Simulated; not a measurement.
# Li3B2: what a guessed cell relaxes into

The task: take a trial cell of Li3B2 to zero force and stress.

Computed with an electronic-structure code (DFT PBE, scalar-relativistic, plane waves, PAW, unless a step's input says otherwise).

## Step 1: The starting structure

Symmetry: Pm-3m, No. 221, cubic system. The conventional cell has a = 3.540 Å, b = 3.540 Å, c = 3.540 Å, α = 90.00°, β = 90.00°, γ = 90.00°. Li (site symmetry 4/mmm) has 6 B at 1.77 to 2.50 Å and 8 Li at 2.50 Å as nearest neighbours. B (site symmetry m-3m) is surrounded by 12 Li at 2.50 Å. B (site symmetry m-3m) has 6 Li at 1.77 Å as nearest neighbours.

Structure file:

```
Li B
1.0
     3.53961    0.00000    0.00000
     0.00000    3.53961    0.00000
     0.00000    0.00000    3.53961
Li B
3 2
Direct
  0.00000 0.50000 0.50000
  0.50000 0.00000 0.50000
  0.50000 0.50000 0.00000
  0.00000 0.00000 0.00000
  0.50000 0.50000 0.50000
```

A structure generator made this guess: random cell by space group and Wyckoff sites (Pm-3m, No. 221). Lengths come from tabulated atomic sizes and are only a guess.

## Step 2: Probe: one point on a coarse mesh

File input.yaml:

```yaml
crystal:
  lattice:
    - [3.53960837, 0.0, 0.0]
    - [0.0, 3.53960837, 0.0]
    - [0.0, 0.0, 3.53960837]
  atoms:
    - { symbol: Li, position: [0.0, 0.5, 0.5] }
    - { symbol: Li, position: [0.5, 0.0, 0.5] }
    - { symbol: Li, position: [0.5, 0.5, 0.0] }
    - { symbol: B, position: [0.0, 0.0, 0.0] }
    - { symbol: B, position: [0.5, 0.5, 0.5] }
basis:
  ecutwfc: 420
kpoints:
  mp_grid: { grid: [6, 6, 6] }
hamiltonian:
  xc: pbe
scf:
  occupations: { method: gaussian, width: 0.1 }
  lower_state_search: "off"
output:
  forces: true
  stress: true
  eigenvalues: true
```

Started as:

```bash
dft run input.yaml --threads 1 --pin off --max-ram 2048MiB --backend cpu --events-out ev --progress --plain --runs-dir out
```

Standard output, shortened:

```text
Warning: RAYON_NUM_THREADS=1 ignored (pool sized by the plan → 1); use --threads N
[...]
Pseudopotentials: kind: paw
Pseudopotential: Li, paw, valence charge 3, recommended cutoff 420 eV (normal), Li.paw
Pseudopotential: B, paw, valence charge 3, recommended cutoff 420 eV (normal), B.paw
Functional definition: PBE
[...]
Crystal: 5 atoms, lattice volume = 44.347 Å³
Basis set: ecut = 420 eV, 847 PW (Γ), exchange–correlation on 48×48×48 points (8 copies of the dense FFT grid, shifted against one another)
Bands: 13, of which v1, the nominal top of the filled ones, is band 8 counted from 1 (7 counted from 0)
Symmetry: 48 space group operations
Space group: Pm-3m (ITA 221), of the structure as read, at distance tolerance 3.5e-5 Å
[...]
E sigma→0 (E₀):  -918.600557 eV
Entropy (-TS):   -0.010560 eV (-2.112 meV/atom)
Fermi energy:    5.001688 eV
[...]
--- Forces (eV/Å), atoms counted from 1 ---
  atom   1  Li     0.00000000     0.00000000     0.00000000
  atom   2  Li     0.00000000    -0.00000000     0.00000000
  atom   3  Li     0.00000000     0.00000000    -0.00000000
  atom   4  B      0.00000000    -0.00000000     0.00000000
  atom   5  B      0.00000000    -0.00000000     0.00000000
[...]
--- Stress (GPa, compression-positive) ---
       27.534461       0.000000       0.000000
        0.000000      27.534461       0.000000
        0.000000       0.000000      27.534461
  P = ⅓ Tr σ = 27.5345 GPa (275.345 kbar)
--- Band table (eV; the first three rows and the last of 20) ---
  k-point 0: bands = ["-39.5313", "-39.3360", "-39.3360", "-3.3293", "2.8273", "2.9404", "2.9404", "2.9404", "8.5899", "8.5899", "8.5899", "12.8028", "12.8028"]
[...]
```

Run time: 0.59 s. Hardware: 1 thread of Intel Xeon Platinum 8488C (Sapphire Rapids), shared host; peak memory 0.34 GiB.

Read-out: pressure 27.5 GPa, largest force 0.00 eV/Å, gap on this mesh none (metal). A guess like this is first relaxed loosely on the coarse mesh.

(Continued in part 2 of 3.)
